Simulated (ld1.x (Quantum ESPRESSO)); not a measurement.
# Gold: generating and testing a PAW potential, part 2 of 2

Task: generate the file, and judge it by its errors in other configurations, its logarithmic derivatives, its ghosts and its cutoff.

ld1.x (Quantum ESPRESSO) 7.5; PBE, scalar-relativistic. The steps go on from the part before.

## Step 3: Testing the new file in other configurations

Au.test.in

```
 &input
   title='Au', zed=79., rel=1, dft='PBE', iswitch=2,
   config='[Xe] 4f14 5d10 6s1 6p0'
 /
 &test
   file_pseudo='Au.UPF', nconf=8,
   configts(1)='5s2 5p6 5d10 6s1 6p0',
   configts(2)='5s2 5p6 5d10 6s0 6p0',
   configts(3)='5s2 5p6 5d9 6s0 6p0',
   configts(4)='5s2 5p6 5d8 6s0 6p0',
   configts(5)='5s2 5p6 5d9 6s1 6p0',
   configts(6)='5s2 5p6 5d9 6s2 6p0',
   configts(7)='5s2 5p6 5d9 6s1 6p1',
   configts(8)='5s2 5p6 5d10 6s0 6p1'
 /
```

On the command line:

```
$ ld1.x < Au.test.in > Au.test.out
```

Au.test.out, the pseudopotential blocks, each with the warnings that came before it:

```text
     ---------------------- Testing the pseudopotential ----------------------

     Au
     scalar relativistic calculation

     atomic number is 79.00   valence charge is 19.00
     dft =SLA  PW   PBX  PBC   lsd =0 sic =0 latt =0  beta=0.20 tr2=1.0E-14
     mesh =1279 r(mesh) = 100.03820 xmin = -7.00 dx = 0.01250

     n l     nl             e AE (Ry)        e PS (Ry)    De AE-PS (Ry)
     1 0     5S   1( 2.00)       -7.96492       -7.96487       -0.00005
     2 1     5P   1( 6.00)       -4.39388       -4.39384       -0.00004
     3 2     5D   1(10.00)       -0.50544       -0.50543       -0.00002
     2 0     6S   1( 1.00)       -0.42349       -0.42349       -0.00001
     3 1     6P   1( 0.00)       -0.05661       -0.05660       -0.00000

     eps = 5.2E-15  iter = 12

     Etot =  -38023.750736 Ry,  -19011.875368 Ha, -517339.483893 eV
     Etotps =  -962.441662 Ry,    -481.220831 Ha,  -13094.685900 eV

     Ekin =     460.523152 Ry,     230.261576 Ha,    6265.736682 eV
     Encl =    -932.014578 Ry,    -466.007289 Ha,  -12680.704332 eV
     Ehrt =     233.626552 Ry,     116.813276 Ha,    3178.651167 eV
     Ecxc =    -724.576788 Ry,    -362.288394 Ha,   -9858.369417 eV

     ---------------------- End of pseudopotential test ----------------------

     ---------------------- Testing the pseudopotential ----------------------

     Au
     [...]
     n l     nl             e AE (Ry)        e PS (Ry)    De AE-PS (Ry)
     1 0     5S   1( 2.00)       -8.59035       -8.59080        0.00045
     2 1     5P   1( 6.00)       -5.02315       -5.02375        0.00060
     3 2     5D   1(10.00)       -1.12658       -1.12645       -0.00013
     2 0     6S   1( 0.00)       -0.97100       -0.97093       -0.00008
     3 1     6P   1( 0.00)       -0.49333       -0.49428        0.00095

     eps = 6.8E-15  iter = 23

     Etot =  -38023.059216 Ry,  -19011.529608 Ha, -517330.075284 eV
     Etotps =  -961.749919 Ry,    -480.874959 Ha,  -13085.274252 eV
     dEtot_ae =       0.691520 Ry
     dEtot_ps =       0.691743 Ry,   Delta E=      -0.000223 Ry

     [...]
     ---------------------- End of pseudopotential test ----------------------

     ---------------------- Testing the pseudopotential ----------------------

     Au
     [...]
     n l     nl             e AE (Ry)        e PS (Ry)    De AE-PS (Ry)
     1 0     5S   1( 2.00)       -9.55530       -9.55514       -0.00015
     2 1     5P   1( 6.00)       -5.97514       -5.97529        0.00015
     3 2     5D   1( 9.00)       -2.00902       -2.00905        0.00003
     2 0     6S   1( 0.00)       -1.67262       -1.67233       -0.00029
     3 1     6P   1( 0.00)       -1.07406       -1.07694        0.00288

     eps = 9.6E-15  iter = 28

     Etot =  -38021.500442 Ry,  -19010.750221 Ha, -517308.867094 eV
     Etotps =  -960.190984 Ry,    -480.095492 Ha,  -13064.063871 eV
     dEtot_ae =       2.250293 Ry
     dEtot_ps =       2.250678 Ry,   Delta E=      -0.000384 Ry

     [...]
     ---------------------- End of pseudopotential test ----------------------

     ---------------------- Testing the pseudopotential ----------------------

     Au
     [...]
     n l     nl             e AE (Ry)        e PS (Ry)    De AE-PS (Ry)
     1 0     5S   1( 2.00)      -10.63193      -10.63136       -0.00058
     2 1     5P   1( 6.00)       -7.03233       -7.03231       -0.00002
     3 2     5D   1( 8.00)       -2.98610       -2.98648        0.00037
     2 0     6S   1( 0.00)       -2.44533       -2.44476       -0.00057
     3 1     6P   1( 0.00)       -1.73688       -1.74570        0.00882  !

     eps = 6.4E-15  iter = 39

     Etot =  -38019.010518 Ry,  -19009.505259 Ha, -517274.989951 eV
     Etotps =  -957.700295 Ry,    -478.850147 Ha,  -13030.176312 eV
     dEtot_ae =       4.740217 Ry
     dEtot_ps =       4.741367 Ry,   Delta E=      -0.001150 Ry

     [...]
     ---------------------- End of pseudopotential test ----------------------

     ---------------------- Testing the pseudopotential ----------------------

     Au
     [...]
     n l     nl             e AE (Ry)        e PS (Ry)    De AE-PS (Ry)
     1 0     5S   1( 2.00)       -8.82866       -8.82802       -0.00064
     2 1     5P   1( 6.00)       -5.24728       -5.24671       -0.00057
     3 2     5D   1( 9.00)       -1.29887       -1.29906        0.00019
     2 0     6S   1( 1.00)       -1.05448       -1.05439       -0.00009
     3 1     6P   1( 0.00)       -0.54241       -0.54235       -0.00006

     eps = 1.8E-15  iter = 19

     Etot =  -38022.859664 Ry,  -19011.429832 Ha, -517327.360245 eV
     Etotps =  -961.550507 Ry,    -480.775254 Ha,  -13082.561124 eV
     dEtot_ae =       0.891072 Ry
     dEtot_ps =       0.891155 Ry,   Delta E=      -0.000083 Ry

     [...]
     ---------------------- End of pseudopotential test ----------------------

     ---------------------- Testing the pseudopotential ----------------------

     Au
     [...]
     n l     nl             e AE (Ry)        e PS (Ry)    De AE-PS (Ry)
     1 0     5S   1( 2.00)       -8.17975       -8.17885       -0.00089
     2 1     5P   1( 6.00)       -4.59597       -4.59506       -0.00091
     3 2     5D   1( 9.00)       -0.65775       -0.65798        0.00022
     2 0     6S   1( 2.00)       -0.48970       -0.48964       -0.00005
     3 1     6P   1( 0.00)       -0.08110       -0.08067       -0.00044

     eps = 3.4E-16  iter = 20

     Etot =  -38023.626286 Ry,  -19011.813143 Ha, -517337.790677 eV
     Etotps =  -962.317352 Ry,    -481.158676 Ha,  -13092.994574 eV
     dEtot_ae =       0.124449 Ry
     dEtot_ps =       0.124310 Ry,   Delta E=       0.000139 Ry

     [...]
     ---------------------- End of pseudopotential test ----------------------

     Warning: convergence not achieved
     ---------------------- Testing the pseudopotential ----------------------

     Au
     [...]
     n l     nl             e AE (Ry)        e PS (Ry)    De AE-PS (Ry)
     1 0     5S   1( 2.00)       -8.33706       -8.33764        0.00058
     2 1     5P   1( 6.00)       -4.75440       -4.75379       -0.00061
     3 2     5D   1( 9.00)       -0.80785       -0.80852        0.00068
     2 0     6S   1( 1.00)       -0.59863       -0.59927        0.00064
     3 1     6P   1( 1.00)       -0.15364       -0.15321       -0.00042

     eps = 1.5E+03  iter =201

     Etot =  -38023.199732 Ry,  -19011.599866 Ha, -517331.987110 eV
     Etotps =  -961.892001 Ry,    -480.946001 Ha,  -13087.207386 eV
     dEtot_ae =       0.551003 Ry
     dEtot_ps =       0.549661 Ry,   Delta E=       0.001343 Ry

     [...]
     ---------------------- End of pseudopotential test ----------------------

     Warning: convergence not achieved
     ---------------------- Testing the pseudopotential ----------------------

     Au
     [...]
     n l     nl             e AE (Ry)        e PS (Ry)    De AE-PS (Ry)
     1 0     5S   1( 2.00)       -8.12620       -8.12703        0.00083
     2 1     5P   1( 6.00)       -4.55722       -4.55719       -0.00003
     3 2     5D   1(10.00)       -0.66180       -0.66195        0.00014
     2 0     6S   1( 0.00)       -0.53951       -0.53992        0.00040
     3 1     6P   1( 1.00)       -0.13377       -0.13370       -0.00008

     eps = 6.0E+01  iter =201

     Etot =  -38023.364987 Ry,  -19011.682494 Ha, -517334.235523 eV
     Etotps =  -962.056799 Ry,    -481.028399 Ha,  -13089.449568 eV
     dEtot_ae =       0.385748 Ry
     dEtot_ps =       0.384863 Ry,   Delta E=       0.000885 Ry

     [...]
     ---------------------- End of pseudopotential test ----------------------
```

2 tests gave no usable energy difference (5s2 5p6 5d9 6s1 6p1; 5s2 5p6 5d10 6s0 6p1).

Energies count from the reference configuration 5s2 5p6 5d10 6s1 6p0; the error is all-electron less pseudo.

| valence configuration | charge | ΔE all-electron (eV) | error AE − PS (meV) |
| --- | --- | --- | --- |
| 5s2 5p6 5d10 6s0 6p0 | +1 | 9.409 | -3.0 |
| 5s2 5p6 5d9 6s0 6p0 | +2 | 30.617 | -5.2 |
| 5s2 5p6 5d8 6s0 6p0 | +3 | 64.494 | -16 |
| 5s2 5p6 5d9 6s1 6p0 | +1 | 12.124 | -1.1 |
| 5s2 5p6 5d9 6s2 6p0 | 0 | 1.693 | +1.9 |

## Step 4: Scattering by logarithmic derivatives

Taken from the files of the generation run. The phase is arctan(r·u′/u) with u = r·R, unwrapped, with energies in Ry. A pole is an energy at which the radial function vanishes at the test radius. The pseudo phase is shifted by a multiple of π to meet the all-electron one at the reference energy. Levels narrower than the energy grid can be missing from the poles. Left out: p, where the overlap operator is not positive , so their phases aren't trusted. The last column is the largest difference on the grid between −1 and +1 Ry.

```tsv
channel	radius (bohr)	reference (Ry)	poles AE	poles PS	window around the reference with phases within 0.05 rad (Ry)	largest difference near zero (rad)
s	2.40	-0.42	-7.94, 2.43	-7.94, 2.43	the whole range	0.000
d	2.40	-0.51	0.02	-2.26, 0.02	-2.2 to 2.8	0.001
```

Phases (rad) along the scan:

```csv
E (Ry),d AE,d PS,s AE,s PS
-10.00,1.439,4.580,1.429,1.429
-9.52,1.435,4.577,1.424,1.424
-9.04,1.432,4.573,1.419,1.419
-8.56,1.428,4.569,1.411,1.411
-8.08,1.424,4.565,1.372,1.372
-7.60,1.419,4.560,-1.724,-1.724
-7.12,1.414,4.555,-1.736,-1.736
-6.64,1.408,4.549,-1.746,-1.746
-6.16,1.402,4.543,-1.755,-1.755
-5.68,1.395,4.535,-1.765,-1.765
-5.20,1.386,4.527,-1.777,-1.777
-4.72,1.376,4.517,-1.791,-1.791
-4.24,1.365,4.505,-1.807,-1.807
-3.76,1.350,4.490,-1.828,-1.828
-3.28,1.332,4.471,-1.855,-1.855
-2.80,1.308,4.445,-1.892,-1.892
-2.32,1.273,4.365,-1.945,-1.945
-1.84,1.214,1.219,-2.029,-2.029
-1.36,1.084,1.086,-2.181,-2.181
-0.88,0.511,0.513,-2.518,-2.518
-0.40,-1.260,-1.260,-3.298,-3.298
0.08,-1.593,-1.593,-4.056,-4.056
0.56,-1.709,-1.709,-4.380,-4.380
1.04,-1.789,-1.788,-4.530,-4.530
1.52,-1.870,-1.868,-4.616,-4.616
2.00,-1.977,-1.970,-4.673,-4.673
2.48,-2.155,-2.132,-4.716,-4.716
2.96,-2.523,-2.446,-4.752,-4.752
3.44,-3.277,-3.082,-4.784,-4.784
3.92,-3.967,-3.800,-4.816,-4.815
4.40,-4.284,-4.181,-4.849,-4.849
4.88,-4.438,-4.366,-4.889,-4.888
```

## Step 5: Plane-wave convergence, by spherical Bessel functions

This step uses the generator's waves and projectors in a separate script. Basis: spherical Bessel functions vanishing at 20 bohr, q² up to the cutoff; potential fixed at the reference.

No cutoffs are read. The overlap operator is not positive in p (lowest eigenvalue -0.192), so the test is not defined there. Ghost test: ghost state, bound below the all-electron valence or empty levels of the same l: d at -30.8 eV (p not tested).

## Step 6: Results

What follows sums up all 2 parts.

| quantity | value |
| --- | --- |
| cutoffs | not determined |
| bound ghosts | d at -30.79 eV |
| largest test error (AE − PS) | -16 meV, for 5s2 5p6 5d8 6s0 6p0 (2 tests unsolved) |
| largest phase difference near zero energy, channels read | 0.001 rad |
| lowest eigenvalue of the overlap (Bessel basis) | -0.192 (p) |
| density cutoff estimated by the generator | 166 Ry |

**Reading.** A bound ghost (d) makes it unfit for use: electrons can fall into a state that the atom doesn't have. The overlap operator is not positive definite in p, so a plane-wave run would break down once the basis is large enough. The worst unpolarised test, 5s2 5p6 5d8 6s0 6p0, is off by 16 meV on 64.5 eV; by total energies transferability rates as good where solved. Atomic tests can pass in spite of a ghost, since they solve only for the levels asked. Of the tests 2 gave no usable energy difference, which is a warning in itself. No cutoffs are read. Near zero energy the phases of the channels with partial waves that could be evaluated agree within 0.001 rad. The pseudo curves have a pole with no partner nearby in the atom's: d at -2.26 Ry. 

Time and hardware: the calculation behind this took 3.7 s of wall time on one thread of Arm Neoverse V2. The machine was shared with other jobs.
